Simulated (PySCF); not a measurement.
# CoF3: ligand-field states

What do calculations give for the ligand-field states of CoF3?

Programs: PySCF 2.14.0, with routines of our own; each step states its level. All values are computed. Atoms count from 0.

## 1. The system as given

4 atoms, charge 0, states of the metal's open shell are computed; geometry from: model geometry, bond lengths from ionic radii.

## 2. Ligand-field states: state-averaged CASSCF

What the job is given:

```
{"job": {"kind": "lf", "basis": {"metal": "x2c-TZVPall", "ligand": "x2c-SVPall"}, "nevpt": true}, "charge": 0, "metal": "Co", "open_shell": "d6"}
Co     0.000000     0.000000     0.000000
F      1.730000     0.000000     0.000000
F     -0.865000     1.498224     0.000000
F     -0.865000    -1.498224     0.000000
```

Level: state-averaged CASSCF of the metal d shell, SC-NEVPT2 on the averaged canonical orbitals, state-interaction spin-orbit coupling.

Command:

```sh
OMP_NUM_THREADS=1 python lf_run.py task.json out
```

This one command runs all jobs of the session in turn.

What it wrote:

```text
basis functions 90, electrons 54, active (6e, 5o)
stage 1: DIIS on the effective Fock matrix, level shift 0.30
cycle   1  E = -1682.0664047784  dE = -1.682e+03  max|g| = 3.235e+00
cycle   2  E = -1687.3274187028  dE = -5.261e+00  max|g| = 2.355e+00
cycle   3  E = -1689.3807648951  dE = -2.053e+00  max|g| = 1.503e+00
cycle   4  E = -1689.8633355143  dE = -4.826e-01  max|g| = 3.824e-01
cycle   5  E = -1690.0447315922  dE = -1.814e-01  max|g| = 1.842e-01
cycle   6  E = -1690.0396803427  dE =  5.051e-03  max|g| = 1.685e-01
cycle   7  E = -1689.6751785145  dE =  3.645e-01  max|g| = 5.959e-01
cycle   8  E = -1688.4413402088  dE =  1.234e+00  max|g| = 1.139e+00
cycle   9  E = -1687.1643137664  dE =  1.277e+00  max|g| = 1.621e+00
cycle  10  E = -1686.3741612512  dE =  7.902e-01  max|g| = 1.923e+00
cycle  11  E = -1685.8796829253  dE =  4.945e-01  max|g| = 2.102e+00
cycle  12  E = -1685.6137478295  dE =  2.659e-01  max|g| = 2.183e+00
cycle  13  E = -1685.5154158698  dE =  9.833e-02  max|g| = 2.197e+00
cycle  14  E = -1685.4345720516  dE =  8.084e-02  max|g| = 2.225e+00
cycle  15  E = -1685.4218293642  dE =  1.274e-02  max|g| = 2.216e+00
stage 2: quasi-Newton rotations from the point of smallest gradient
cycle  18  E = -1690.0693950150  dE = -2.971e-02  max|g| = 6.008e-02
cycle  19  E = -1690.0752044582  dE = -5.809e-03  max|g| = 1.895e-02
cycle  20  E = -1690.0759790844  dE = -7.746e-04  max|g| = 3.515e-03
cycle  21  E = -1690.0760119379  dE = -3.285e-05  max|g| = 1.352e-03
cycle  22  E = -1690.0760175394  dE = -5.601e-06  max|g| = 3.087e-04
cycle  23  E = -1690.0760176722  dE = -1.329e-07  max|g| = 1.344e-04
cycle  24  E = -1690.0760176940  dE = -2.181e-08  max|g| = 3.050e-05
cycle  25  E = -1690.0760176950  dE = -9.850e-10  max|g| = 4.411e-06
converged average energy = -1690.0760176950

 mult deg   label        CASSCF/cm-1   NEVPT2/cm-1
   5   1   5A1'                0.0           0.0
   5   2   5E''             1662.4        3302.6
   3   2   3E'             21113.6       17237.6
   3   1   3A2''           21778.1       18352.4
   3   1   3A1''           21692.7       18452.7
   5   2   5E'             13577.5       18687.2
   3   2   3E''            23759.6       20138.4
   3   2   3E'             23830.3       22325.5
   3   2   3E''            23931.6       23004.2
   3   1   3A2'            26393.7       25610.6
   3   2   3E''            26373.6       26068.7
   3   2   3E'             28145.4       26432.1
   3   1   3A2'            28142.4       27267.9
   3   1   3A1'            30443.3       27964.5
   3   2   3E''            29368.1       28215.8
   3   1   3A2''           30673.4       29455.1
   3   1   3A1''           31262.0       29662.8
   1   1   1A1'            33747.7       30225.3
   1   1   1A1'            34064.9       31679.7
   1   1   1A2''           38685.5       31838.7
   1   1   1A2'            33984.3       32213.4
   1   2   1E''            35026.9       32702.2
   1   1   1A1''           38761.7       33880.2
   1   2   1E''            35264.8       34120.3
   1   2   1E'             36310.1       34749.4
   3   1   3A2'            34694.1       35226.1
   1   2   1E'             36684.2       35271.2
   1   1   1A1''           37805.9       35889.9
   1   2   1E'             41565.5       37390.1
   1   1   1A2''           37770.2       37966.3
   3   2   3E''            38083.3       38178.2
   1   1   1A1'            42577.7       38940.0
   1   2   1E'             42960.0       40498.5
   3   2   3E''            42546.4       40893.5
   1   1   1A1'            42706.6       41864.6
   3   2   3E'             39175.4       42083.6
   3   2   3G              39286.2       42126.5
   1   2   1E''            42505.2       42629.8
   3   2   3E'             40671.9       43505.6
   1   2   1E'             44582.2       44659.9
   1   2   1E''            50244.7       46044.9
   3   2   3E'             46761.3       47610.8
   3   1   3A1'            48025.2       49215.0
   1   1   1A1''           51310.4       49543.8
   1   1   1A2''           51106.5       49594.4
   1   2   1E'             58539.0       55861.0
   3   2   3F              62110.6       57194.3
   1   1   1A1'            59618.1       58178.4
   3   1   3A2'            66292.3       60028.7
   1   2   1E''            62744.7       60828.0
   3   2   3E''            65103.2       61329.6
   1   1   1A2'            65596.4       64364.0
   1   1   1A1'            74621.3       65092.9
   3   2   3E'             69729.1       65834.1
   1   2   1E'             74934.8       69011.7
   1   2   1E''            78009.3       72773.1
   1   1   1A1''           77507.8       74640.4
   1   1   1A2''           78077.8       75071.6
   1   2   1E'             79925.1       76891.8
   3   2   3E''            81169.5       80326.7

spin-orbit levels / cm-1
      0.00  x1  5A1' 0.97
     16.70  x2  5A1' 0.98
     67.43  x2  5A1' 0.99
   3115.07  x2  5E'' 1.00
   3281.68  x2  5E'' 0.99
   3431.71  x2  5E'' 0.99
   3540.14  x1  5E'' 1.00
   3612.66  x1  5E'' 0.97
   3710.10  x2  5E'' 0.99
  16812.32  x2  3E' 0.98
  17062.05  x2  3E' 0.83 3A2'' 0.08 3A1'' 0.08
  17518.01  x1  3E' 0.74 3A2'' 0.26
  17537.88  x1  3E' 0.76 3A1'' 0.23
  18224.81  x2  5E' 0.98
  18510.82  x1  5E' 0.96
  18513.24  x1  5E' 0.97
  18520.29  x2  3A2'' 0.65 3A1'' 0.18 3E' 0.14
  18683.01  x2  3A1'' 0.69 3A2'' 0.24 5E' 0.05
  18720.40  x1  3A2'' 0.71 3E' 0.25
  18784.99  x2  5E' 0.95 3A1'' 0.04
  18795.50  x1  3A1'' 0.74 3E' 0.22 5E' 0.03
  19009.46  x2  5E' 0.98
  19175.02  x1  5E' 0.84 3E'' 0.15
  19191.64  x1  5E' 0.89 3E'' 0.11
  19706.43  x1  3E'' 0.83 5E' 0.15
  19795.30  x1  3E'' 0.89 5E' 0.10
  20300.59  x2  3E'' 0.95
  20799.24  x2  3E'' 0.96
  22285.68  x2  3E' 0.84 3E'' 0.15
  22405.82  x2  3E' 0.88 3E'' 0.08
```

Wall time 8 s (1 thread of Arm Neoverse V1, shared host); peak memory 0.25 GiB.

In short:

```
             quantity     value
spin-orbit constant ζ  531 cm⁻¹
```

Powder susceptibility:

```
T (K)  χT (cm³ K/mol)  μ(eff)
    2           0.608    2.21
    5           1.495    3.46
   10           2.471    4.45
   20           3.081    4.96
   30           3.272    5.12
   50           3.411    5.22
   75           3.464    5.26
  100           3.483    5.28
  150           3.499    5.29
  200           3.510    5.30
  250           3.520    5.31
  300           3.531    5.31
```

## 3. Ligand-field states: state-averaged CASSCF (pyramidal angle at 95°)

What the job is given:

```
{"job": {"kind": "lf", "basis": {"metal": "x2c-TZVPall", "ligand": "x2c-SVPall"}, "nevpt": true, "reuse": true}, "charge": 0, "metal": "Co", "open_shell": "d6"}
Co     0.000000     0.000000     0.000000
F      1.723417     0.000000    -0.150779
F     -0.861708     1.492523    -0.150779
F     -0.861708    -1.492523    -0.150779
```

With the program's defaults for keys left out, this is: state-averaged CASSCF of the metal d shell, SC-NEVPT2 on the averaged canonical orbitals, state-interaction spin-orbit coupling.

What it wrote:

```text
basis functions 90, electrons 54, active (6e, 5o)
start from the orbitals of the previous structure
stage 1: DIIS on the effective Fock matrix, level shift 0.30
cycle   1  E = -1689.7298011442  dE = -1.690e+03  max|g| = 7.813e-01
cycle   2  E = -1690.0266177644  dE = -2.968e-01  max|g| = 1.944e-01
cycle   3  E = -1690.0230680387  dE =  3.550e-03  max|g| = 1.434e-01
cycle   4  E = -1690.0596256405  dE = -3.656e-02  max|g| = 7.998e-02
cycle   5  E = -1690.0636526571  dE = -4.027e-03  max|g| = 6.705e-02
cycle   6  E = -1690.0180685876  dE =  4.558e-02  max|g| = 1.939e-01
cycle   7  E = -1689.9000026101  dE =  1.181e-01  max|g| = 3.373e-01
cycle   8  E = -1689.5910998665  dE =  3.089e-01  max|g| = 5.652e-01
cycle   9  E = -1688.9367921868  dE =  6.543e-01  max|g| = 8.316e-01
cycle  10  E = -1688.0522983557  dE =  8.845e-01  max|g| = 1.301e+00
cycle  11  E = -1687.1351863503  dE =  9.171e-01  max|g| = 1.742e+00
cycle  12  E = -1686.3568412520  dE =  7.783e-01  max|g| = 2.070e+00
cycle  13  E = -1685.7698801439  dE =  5.870e-01  max|g| = 2.303e+00
cycle  14  E = -1685.5144905958  dE =  2.554e-01  max|g| = 2.376e+00
cycle  15  E = -1685.3080929692  dE =  2.064e-01  max|g| = 2.422e+00
stage 2: quasi-Newton rotations from the point of smallest gradient
cycle  17  E = -1690.0726432555  dE = -8.991e-03  max|g| = 4.931e-02
cycle  18  E = -1690.0733094994  dE = -6.662e-04  max|g| = 4.472e-02
cycle  19  E = -1690.0744623817  dE = -1.153e-03  max|g| = 2.291e-03
cycle  20  E = -1690.0744724750  dE = -1.009e-05  max|g| = 8.023e-04
cycle  21  E = -1690.0744736663  dE = -1.191e-06  max|g| = 2.576e-04
cycle  22  E = -1690.0744737319  dE = -6.557e-08  max|g| = 8.823e-05
cycle  23  E = -1690.0744737440  dE = -1.210e-08  max|g| = 2.404e-05
cycle  24  E = -1690.0744737445  dE = -5.241e-10  max|g| = 8.060e-06
converged average energy = -1690.0744737445

 mult deg   label        CASSCF/cm-1   NEVPT2/cm-1
   5   1   5A1                 0.0           0.0
   5   2   5E               1725.5        3353.7
   3   2   3E              20790.8       17059.7
   3   1   3A2             21463.2       18049.5
   3   1   3A1             21885.3       18498.7
   5   2   5E              13460.9       18538.9
   3   2   3E              23167.0       19990.9
   3   2   3E              24492.8       22268.5
   3   2   3E              24099.9       23280.7
   3   1   3A2             26628.7       25921.2
   3   2   3E              26568.9       26214.2
   3   2   3E              28167.3       26715.2
   3   1   3A2             27927.6       27108.8
   3   1   3A1             30151.7       27855.1
   1   1   1A1             32685.9       28012.1
   3   2   3E              29584.0       28250.9
   3   1   3A1             30786.9       29345.0
   3   1   3A2             31616.3       30072.2
   1   1   1A2             33379.4       30820.8
   1   1   1A1             33811.3       31189.6
   1   2   1E              34461.3       31589.4
   1   2   1E              34907.0       33252.3
   1   1   1A2             39348.9       34139.6
   1   2   1E              36836.8       34386.7
   1   1   1A1             39688.2       34712.2
   3   1   3A2             34641.8       35185.9
   1   2   1E              36653.0       37025.6
   1   2   1E              41877.9       37255.4
   1   1   1A2             37974.4       37294.3
   1   1   1A1             37799.1       37735.4
   3   2   3E              37877.2       38054.7
   1   1   1A1             43132.4       38809.0
   3   2   3E              42572.6       41065.4
   1   2   1E              43130.1       41607.8
   3   2   3E              39068.7       41917.7
   3   1   3A1             39255.6       41955.2
   3   1   3A2             39207.0       42059.1
   1   1   1A1             42577.5       42127.6
   1   2   1E              42523.8       42356.8
   3   2   3E              40508.5       43116.0
   1   2   1E              44668.9       44828.8
   1   2   1E              50271.9       46017.2
   3   2   3E              46654.0       47446.3
   3   1   3A1             47834.7       48969.8
   1   1   1A2             51066.5       49146.4
   1   1   1A1             50914.9       49417.1
   1   2   1E              58457.6       55707.1
   3   1   3A2             62076.3       57088.4
   3   1   3A1             62159.9       57244.6
   1   1   1A1             59431.3       58032.7
   3   1   3A2             66196.4       59908.6
   1   2   1E              62653.2       60671.3
   3   2   3E              65083.0       61250.5
   1   1   1A2             65384.0       64101.4
   1   1   1A1             74593.5       65393.7
   3   2   3E              69627.7       65685.7
   1   2   1E              74678.4       68750.9
   1   2   1E              78014.8       72782.0
   1   1   1A2             77495.2       74574.1
   1   1   1A1             78122.4       74906.9

spin-orbit levels / cm-1
      0.00  x1  5A1 0.97
     16.67  x2  5A1 0.98
     67.24  x2  5A1 0.99
   3169.22  x2  5E 1.00
   3332.89  x2  5E 0.99
   3480.61  x2  5E 0.99
   3587.58  x1  5E 1.00
   3658.37  x1  5E 0.97
   3754.32  x2  5E 0.99
  16703.18  x2  3E 0.98
  16906.49  x2  3E 0.83 3A2 0.10 3A1 0.05
  17252.22  x1  3E 0.72 3A2 0.27
  17369.58  x1  3E 0.85 3A1 0.15
  18079.14  x2  5E 0.95 3A2 0.03
  18252.28  x2  3A2 0.82 3E 0.11 5E 0.04
  18345.76  x1  5E 0.66 3A2 0.22 3E 0.11
  18366.83  x1  5E 0.99
  18419.57  x1  3A2 0.49 5E 0.34 3E 0.16
  18625.86  x2  5E 0.88 3A1 0.10
  18658.53  x2  3A1 0.80 5E 0.12
  18701.65  x1  3A1 0.80 3E 0.14 3E 0.04
  18866.93  x2  5E 0.99
  19079.36  x1  5E 0.96
  19084.20  x1  5E 0.97
  19725.90  x1  3E 0.92
  19856.21  x1  3E 0.92 3A1 0.04
  20175.10  x2  3E 0.95
  20362.54  x2  3E 0.96
  22082.94  x1  3E 0.96
  22144.08  x1  3E 0.97
```

Run time: 4.7 s. Hardware: 1 thread of Arm Neoverse V1, shared host; peak memory 0.24 GiB.

Key values:

```
             quantity     value
spin-orbit constant ζ  531 cm⁻¹
```

Powder susceptibility:

```
T (K)  χT (cm³ K/mol)  μ(eff)
    2           0.608    2.20
   20           3.073    4.96
  100           3.473    5.27
  300           3.521    5.31
```

## 4. Ligand-field states: state-averaged CASSCF (pyramidal angle at 100°)

What the job is given:

```
{"job": {"kind": "lf", "basis": {"metal": "x2c-TZVPall", "ligand": "x2c-SVPall"}, "nevpt": true, "reuse": true}, "charge": 0, "metal": "Co", "open_shell": "d6"}
Co     0.000000     0.000000     0.000000
F      1.703717     0.000000    -0.300411
F     -0.851859     1.475463    -0.300411
F     -0.851859    -1.475463    -0.300411
```

Level: state-averaged CASSCF of the metal d shell, SC-NEVPT2 on the averaged canonical orbitals, state-interaction spin-orbit coupling.

What it wrote:

```text
basis functions 90, electrons 54, active (6e, 5o)
start from the orbitals of the previous structure
stage 1: DIIS on the effective Fock matrix, level shift 0.30
cycle   1  E = -1689.7272707798  dE = -1.690e+03  max|g| = 6.310e-01
cycle   2  E = -1690.0214269477  dE = -2.942e-01  max|g| = 1.931e-01
cycle   3  E = -1690.0199243050  dE =  1.503e-03  max|g| = 1.311e-01
cycle   4  E = -1690.0575274724  dE = -3.760e-02  max|g| = 7.809e-02
cycle   5  E = -1690.0580507790  dE = -5.233e-04  max|g| = 7.370e-02
cycle   6  E = -1690.0058498259  dE =  5.220e-02  max|g| = 1.982e-01
cycle   7  E = -1689.8671888228  dE =  1.387e-01  max|g| = 3.536e-01
cycle   8  E = -1689.5452191163  dE =  3.220e-01  max|g| = 5.819e-01
cycle   9  E = -1688.8516487311  dE =  6.936e-01  max|g| = 8.778e-01
cycle  10  E = -1688.0018567831  dE =  8.498e-01  max|g| = 1.326e+00
cycle  11  E = -1687.1542216811  dE =  8.476e-01  max|g| = 1.722e+00
cycle  12  E = -1686.4068879492  dE =  7.473e-01  max|g| = 2.031e+00
cycle  13  E = -1685.8440249116  dE =  5.629e-01  max|g| = 2.242e+00
cycle  14  E = -1685.5405077080  dE =  3.035e-01  max|g| = 2.335e+00
cycle  15  E = -1685.3500879217  dE =  1.904e-01  max|g| = 2.356e+00
stage 2: quasi-Newton rotations from the point of smallest gradient
cycle  17  E = -1690.0672577953  dE = -9.207e-03  max|g| = 6.070e-02
cycle  18  E = -1690.0685986179  dE = -1.341e-03  max|g| = 4.304e-02
cycle  19  E = -1690.0697655508  dE = -1.167e-03  max|g| = 2.742e-03
cycle  20  E = -1690.0697790235  dE = -1.347e-05  max|g| = 1.059e-03
cycle  21  E = -1690.0697809431  dE = -1.920e-06  max|g| = 2.796e-04
cycle  22  E = -1690.0697810253  dE = -8.222e-08  max|g| = 1.112e-04
cycle  23  E = -1690.0697810406  dE = -1.530e-08  max|g| = 2.551e-05
cycle  24  E = -1690.0697810411  dE = -5.464e-10  max|g| = 8.934e-06
converged average energy = -1690.0697810411

 mult deg   label        CASSCF/cm-1   NEVPT2/cm-1
   5   1   5A1                 0.0           0.0
   5   2   5E               1897.4        3486.5
   3   2   3E              20181.5       16487.2
   3   1   3A2             20867.2       17036.4
   5   2   5E              13119.1       18099.0
   3   1   3A1             22187.6       18916.9
   3   2   3E              22437.5       19100.1
   3   2   3E              24314.1       22999.5
   3   2   3E              25298.9       23664.6
   1   1   1A1             30276.6       24204.5
   3   2   3E              27141.4       26475.8
   3   1   3A2             27229.6       26584.9
   3   1   3A2             27482.4       26863.0
   3   1   3A1             29456.0       27047.9
   3   2   3E              28234.3       27266.9
   1   1   1A2             32138.9       28610.5
   3   2   3E              30181.0       28662.4
   3   1   3A1             30943.1       29467.5
   1   2   1E              33148.6       29723.8
   3   1   3A2             32390.4       31033.6
   1   1   1A1             33871.9       31285.4
   1   2   1E              34550.8       32374.3
   3   1   3A2             34485.5       35067.9
   1   2   1E              37104.3       36211.2
   1   2   1E              36942.6       36326.8
   1   1   1A2             40758.1       36441.3
   1   2   1E              42208.8       37279.5
   1   1   1A1             40914.2       37288.1
   1   1   1A1             37832.4       37507.7
   3   2   3E              37276.5       37632.5
   1   1   1A2             38208.2       38021.5
   1   1   1A1             44670.1       39467.4
   3   2   3E              42562.8       41263.4
   3   2   3E              38742.6       41438.6
   3   1   3A2             39012.3       41600.1
   3   1   3A1             39165.9       41726.9
   3   2   3E              40121.6       42319.7
   1   2   1E              42935.3       42673.4
   1   1   1A1             42420.9       42678.6
   1   2   1E              43380.2       42922.3
   1   2   1E              45116.9       45431.2
   1   3   1D              50375.8       46623.1
   3   2   3E              46357.6       46970.5
   3   1   3A1             47276.6       48244.5
   1   1   1A1             50425.6       49167.7
   1   2   1E              58214.2       55248.1
   3   1   3A2             61981.6       56858.1
   3   1   3A1             62296.3       57303.1
   1   1   1A1             58847.2       57538.5
   3   1   3A2             65914.4       59541.7
   1   2   1E              62388.2       60225.5
   3   2   3E              65000.5       60981.9
   1   1   1A2             64755.3       63320.1
   3   2   3E              69340.0       65241.1
   1   1   1A1             74420.9       66160.7
   1   2   1E              73953.5       67956.0
   1   2   1E              77986.1       72817.1
   1   1   1A2             77441.5       74347.8
   1   1   1A1             78286.1       74474.8
   1   2   1E              79362.6       75904.0

spin-orbit levels / cm-1
      0.00  x1  5A1 0.98
     16.53  x2  5A1 0.98
     66.57  x2  5A1 0.99
   3312.12  x2  5E 1.00
   3467.10  x2  5E 0.99
   3607.59  x2  5E 0.99
   3709.51  x1  5E 1.00
   3776.03  x1  5E 0.98
   3866.78  x2  5E 0.99
  16211.05  x2  3E 0.98
  16324.28  x2  3E 0.78 3A2 0.19
  16489.91  x1  3E 0.60 3A2 0.40
  16819.86  x1  3E 0.95 3A1 0.04
  17309.75  x2  3A2 0.80 3E 0.19
  17461.09  x1  3A2 0.59 3E 0.39
  17663.49  x2  5E 0.99
  17930.16  x1  5E 0.99
  17931.96  x1  5E 0.99
  18181.26  x2  5E 0.99
  18417.25  x2  5E 0.99
  18635.88  x1  5E 0.95 3E 0.03
  18640.90  x1  5E 0.98
  18743.77  x1  3E 0.56 3A1 0.41
  18880.68  x1  3E 0.93 5E 0.05
  18910.45  x2  3A1 0.69 3E 0.28
  19291.89  x1  3A1 0.53 3E 0.42
  19386.90  x2  3E 0.71 3A1 0.27
  19443.92  x2  3E 0.95
  22929.88  x1  3E 0.97
  22945.58  x1  3E 0.95
```

Run time: 4.7 s. Hardware: 1 thread of Arm Neoverse V1, shared host; peak memory 0.24 GiB.

Key values:

```
             quantity     value
spin-orbit constant ζ  531 cm⁻¹
```

Powder susceptibility:

```
T (K)  χT (cm³ K/mol)  μ(eff)
    2           0.608    2.20
   20           3.054    4.94
  100           3.449    5.25
  300           3.496    5.29
```

[end of part 1 of 2]
